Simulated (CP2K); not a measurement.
# BLYP-D3(BJ)/DZVP-MOLOPT-SR-GTH (core potential) run of Si2H4OF2 (SMILES O[SiH](F)[SiH2]F)

What is the energy change on altering one bond length of Si2H4OF2 at BLYP-D3(BJ)/DZVP-MOLOPT-SR-GTH (core potential)? 

The results are computed with CP2K 2026.2.

2 further runs of the same task are left out: 1 that didn't finish, 1 set aside as unsound or not needed.

### 1 Starting point

Si2H4OF2 has 9 atoms, charge 0, and is taken as a singlet. SMILES: `O[SiH](F)[SiH2]F`. The shape is that of a PBE0-D4/def2-TZVP optimisation. This is one conformer, not always the lowest.

Bond lengths: O1–Si2 1.634 Å, Si2–F3 1.601 Å, Si2–Si4 2.358 Å, Si4–F5 1.612 Å, O1–H6 0.959 Å, Si2–H7 1.480 Å, Si4–H8 1.485 Å, Si4–H9 1.487 Å. Some angles: O1–Si2–F3 110.8°, O1–Si2–Si4 109.5°, F3–Si2–Si4 107.8°, Si2–Si4–F5 106.0°, O1–Si2–H7 106.2°, F3–Si2–H7 107.1°, Si4–Si2–H7 115.4°, Si2–O1–H6 118.4°, Si2–Si4–H8 114.0°, Si2–Si4–H9 111.6°.

### 2 The energy at BLYP-D3(BJ)/DZVP-MOLOPT-SR-GTH (core potential)

Contents of calc.inp:

```
&FORCE_EVAL
   METHOD Quickstep
   &DFT
      BASIS_SET_FILE_NAME BASIS_MOLOPT
      POTENTIAL_FILE_NAME GTH_POTENTIALS
      CHARGE 0
      MULTIPLICITY 1
      &QS
         METHOD GPW
         EPS_DEFAULT 1.0E-10
      &END
      &MGRID
         CUTOFF 400
         REL_CUTOFF 50
         NGRIDS 4
      &END
      &POISSON
         PERIODIC NONE
         POISSON_SOLVER MULTIPOLE
      &END
      &SCF
         SCF_GUESS ATOMIC
         EPS_SCF 1.0E-06
         MAX_SCF 40
         &OT ON
            MINIMIZER DIIS
            PRECONDITIONER FULL_ALL
         &END
         &OUTER_SCF
            EPS_SCF 1.0E-06
            MAX_SCF 10
         &END
      &END
      &XC
         &XC_FUNCTIONAL BLYP
         &END
         &VDW_POTENTIAL
            POTENTIAL_TYPE PAIR_POTENTIAL
            &PAIR_POTENTIAL
               TYPE DFTD3(BJ)
               PARAMETER_FILE_NAME dftd3.dat
               REFERENCE_FUNCTIONAL BLYP
               R_CUTOFF 15
            &END
         &END
      &END
      &PRINT
         &MOMENTS
            PERIODIC F
            REFERENCE COM
            MAX_MOMENT 1
         &END
         &MO_CUBES
            NLUMO 3
            NHOMO -1
            WRITE_CUBE F
         &END
         &HIRSHFELD OFF
         &END
      &END
   &END
   # atoms, cell and kinds
   &SUBSYS
      # box in angstrom
      &CELL
         ABC [angstrom] 11.4 11.3 11.1
         PERIODIC NONE
      &END
      &COORD
         O      6.468950     7.411200     4.963100
         Si     6.594050     5.782300     4.995000
         F      6.611350     5.184800     3.509600
         Si     4.730650     4.872100     6.116400
         F      3.490750     5.847100     5.781900
         H      5.610450     7.799400     4.783000
         H      7.909250     5.480600     5.601900
         H      4.371650     3.500600     5.674700
         H      4.923150     4.876200     7.590400
      &END
      &KIND O
         BASIS_SET DZVP-MOLOPT-SR-GTH-q6
         POTENTIAL GTH-BLYP-q6
      &END
      &KIND Si
         BASIS_SET DZVP-MOLOPT-SR-GTH-q4
         POTENTIAL GTH-BLYP-q4
      &END
      &KIND F
         BASIS_SET DZVP-MOLOPT-SR-GTH-q7
         POTENTIAL GTH-BLYP-q7
      &END
      &KIND H
         BASIS_SET DZVP-MOLOPT-SR-GTH-q1
         POTENTIAL GTH-BLYP-q1
      &END
   &END
&END

&GLOBAL
   PROJECT calc
   RUN_TYPE ENERGY
   PRINT_LEVEL MEDIUM
&END
```

Run with:

```bash
$ OMP_NUM_THREADS=1 cp2k.psmp -i calc.inp > calc.out 2>&1
```

Standard output, shortened:

```text
CP2K| version string:                                       CP2K version 2026.2
[...]
 GLOBAL| Method name                                                        CP2K
[...]
 GLOBAL| Run type                                                         ENERGY
[...]
 DFT| Spin restricted Kohn-Sham (RKS) calculation                            RKS
 DFT| Multiplicity                                                             1
[...]
 DFT| Charge                                                                   0
[...]
 FUNCTIONAL| BECKE88:
 FUNCTIONAL| LYP:
[...]
 QS| Method:                                                                 GPW
[...]
 QS| Density cutoff [a.u.]:                                                200.0
[...]
 QS| Relative density cutoff [a.u.]:                                        25.0
[...]
                             - Atoms:                                          9
[...]
                             - Spherical basis functions:                     85
[...]
 Number of electrons:                                                         32
[...]
     1 OT DIIS     0.15E+00    1.1     0.19856056       -70.6395806299 -7.06E+01
[...]
     5 OT DIIS     0.15E+00    1.2     0.00000085       -74.8177003448 -6.40E-10
  *** SCF run converged in     5 steps ***
[...]
  Overlap energy of the core charge distribution:               0.00000007363584
  Self energy of the core charge distribution:               -197.15771871621831
  Core Hamiltonian energy:                                     55.01001809388623
  Hartree energy:                                              84.06854004339363
  Exchange-correlation energy:                                -16.72408032361626
  Dispersion energy:                                           -0.01445951592547
  Total energy:                                               -74.81770034484435
[...]
                     Mulliken Population Analysis
 #  Atom  Element  Kind  Atomic population                           Net charge
       1     O        1          6.353973                             -0.353973
       2     Si       2          3.468932                              0.531068
       3     F        3          7.330059                             -0.330059
       4     Si       2          3.765712                              0.234288
       5     F        3          7.350130                             -0.350130
       6     H        4          0.842322                              0.157678
       7     H        4          0.964077                              0.035923
       8     H        4          0.962124                              0.037876
       9     H        4          0.962671                              0.037329
 # Total charge                             32.000000                 -0.000000
[...]
  Dipole moment [Debye]
    X= -0.1157835E+00 Y= -0.3516373E+00 Z=  0.1102875E+01  Total=      1.1633524
[...]
 HOMO - LUMO gap [eV] :    5.237986
 ENERGY| Total FORCE_EVAL ( QS ) energy [hartree]            -74.817700344844354
[...]
```

Run time: 56 s. Hardware: 1 thread of Arm Neoverse V2, shared host; peak memory 1.1 GiB.

### 3 The distorted shape, same level

Contents of run.inp:

```
&GLOBAL
  PROJECT_NAME run
  RUN_TYPE ENERGY
  PRINT_LEVEL MEDIUM
&END

&FORCE_EVAL
  METHOD QS
  &DFT
    BASIS_SET_FILE_NAME BASIS_MOLOPT
    POTENTIAL_FILE_NAME GTH_POTENTIALS
    &QS
      METHOD GPW
      EPS_DEFAULT 1.0E-10
    &END
    &MGRID
      CUTOFF 400
      REL_CUTOFF 50
      NGRIDS 4
    &END
    &POISSON
      PERIODIC NONE
      POISSON_SOLVER MULTIPOLE
    &END
    &SCF
      SCF_GUESS ATOMIC
      EPS_SCF 1.0E-06
      MAX_SCF 40
      &OT
        MINIMIZER CG
        PRECONDITIONER FULL_ALL
      &END
      &OUTER_SCF
        EPS_SCF 1.0E-06
        MAX_SCF 5
      &END
    &END
    &XC
      &XC_FUNCTIONAL BLYP
      &END
      &VDW_POTENTIAL
        POTENTIAL_TYPE PAIR_POTENTIAL
        &PAIR_POTENTIAL
          TYPE DFTD3(BJ)
          PARAMETER_FILE_NAME dftd3.dat
          REFERENCE_FUNCTIONAL BLYP
          R_CUTOFF 15
        &END
      &END
    &END
    &PRINT
      &MOMENTS
        PERIODIC F
        REFERENCE COM
        MAX_MOMENT 1
      &END
      &MO_CUBES
        NLUMO 1
        NHOMO -1
        WRITE_CUBE F
      &END
      &HIRSHFELD OFF
      &END
    &END
  &END
  &SUBSYS
    &CELL
      ABC 11.6 11.3 11.1
      PERIODIC NONE
    &END
    &COORD
      O      6.470308     7.411200     4.963100
      Si     6.595408     5.782300     4.995000
      F      6.612708     5.184800     3.509600
      Si     4.732008     4.872100     6.116400
      F      3.492108     5.847100     5.781900
      H      5.611808     7.799400     4.783000
      H      8.107892     5.435344     5.692937
      H      4.373008     3.500600     5.674700
      H      4.924508     4.876200     7.590400
    &END
    &KIND O
      BASIS_SET DZVP-MOLOPT-SR-GTH-q6
      POTENTIAL GTH-BLYP-q6
    &END
    &KIND Si
      BASIS_SET DZVP-MOLOPT-SR-GTH-q4
      POTENTIAL GTH-BLYP-q4
    &END
    &KIND F
      BASIS_SET DZVP-MOLOPT-SR-GTH-q7
      POTENTIAL GTH-BLYP-q7
    &END
    &KIND H
      BASIS_SET DZVP-MOLOPT-SR-GTH-q1
      POTENTIAL GTH-BLYP-q1
    &END
  &END
&END
```

Run with:

```bash
$ OMP_NUM_THREADS=1 cp2k.psmp -i run.inp -o run.out
```

Standard output, shortened:

```text
CP2K| version string:                                       CP2K version 2026.2
[...]
 GLOBAL| Method name                                                        CP2K
[...]
 GLOBAL| Run type                                                         ENERGY
[...]
 DFT| Spin restricted Kohn-Sham (RKS) calculation                            RKS
 DFT| Multiplicity                                                             1
[...]
 DFT| Charge                                                                   0
[...]
 FUNCTIONAL| BECKE88:
 FUNCTIONAL| LYP:
[...]
 QS| Method:                                                                 GPW
[...]
 QS| Density cutoff [a.u.]:                                                200.0
[...]
 QS| Relative density cutoff [a.u.]:                                        25.0
[...]
                             - Atoms:                                          9
[...]
                             - Spherical basis functions:                     85
[...]
 Number of electrons:                                                         32
[...]
     1 OT CG       0.15E+00    1.1     0.21027808       -70.6868611509 -7.07E+01
[...]
     3 OT CG       0.11E+00    1.3     0.00000053       -74.8022041788 -8.80E-10
  *** SCF run converged in     3 steps ***
[...]
  Overlap energy of the core charge distribution:               0.00000006329125
  Self energy of the core charge distribution:               -197.15771871621831
  Core Hamiltonian energy:                                     54.89986376991077
  Hartree energy:                                              84.14932827058429
  Exchange-correlation energy:                                -16.67918171551675
  Dispersion energy:                                           -0.01449585089383
  Total energy:                                               -74.80220417884256
[...]
  Dipole moment [Debye]
    X= -0.3066400E+00 Y= -0.3395618E+00 Z=  0.1074731E+01  Total=      1.1680654
[...]
 HOMO - LUMO gap [eV] :    5.161108
 ENERGY| Total FORCE_EVAL ( QS ) energy [hartree]            -74.802204178842558
[...]
```

It took 80 s on 1 thread of Arm Neoverse V2, shared host; peak memory 1.1 GiB.

### 4 Results

Level: BLYP-D3(BJ)/DZVP-MOLOPT-SR-GTH (core potential).

| quantity | value |
| --- | --- |
| first shape: total energy | -74.81770 Eh |
| first shape: dipole moment | 1.16 D |
| first shape: HOMO energy | -6.90 eV |
| first shape: LUMO energy | -1.67 eV |
| first shape: HOMO–LUMO gap | 5.24 eV |
| first shape: dispersion energy | -37.96 kJ/mol |
| distorted shape: total energy | -74.80220 Eh |
| distorted shape: dipole moment | 1.17 D |
| distorted shape: HOMO energy | -6.85 eV |
| distorted shape: LUMO energy | -1.69 eV |
| distorted shape: HOMO–LUMO gap | 5.16 eV |
| distorted shape: dispersion energy | -38.06 kJ/mol |
| energy change with the Si2–H7 bond stretched from 1.480 to 1.702 Å | 0.422 eV |

What this shows: With the Si2–H7 bond stretched from 1.480 to 1.702 Å the energy rises by 0.42 eV (9.7 kcal/mol). The first shape isn't relaxed at this level, so the change isn't measured from a minimum.
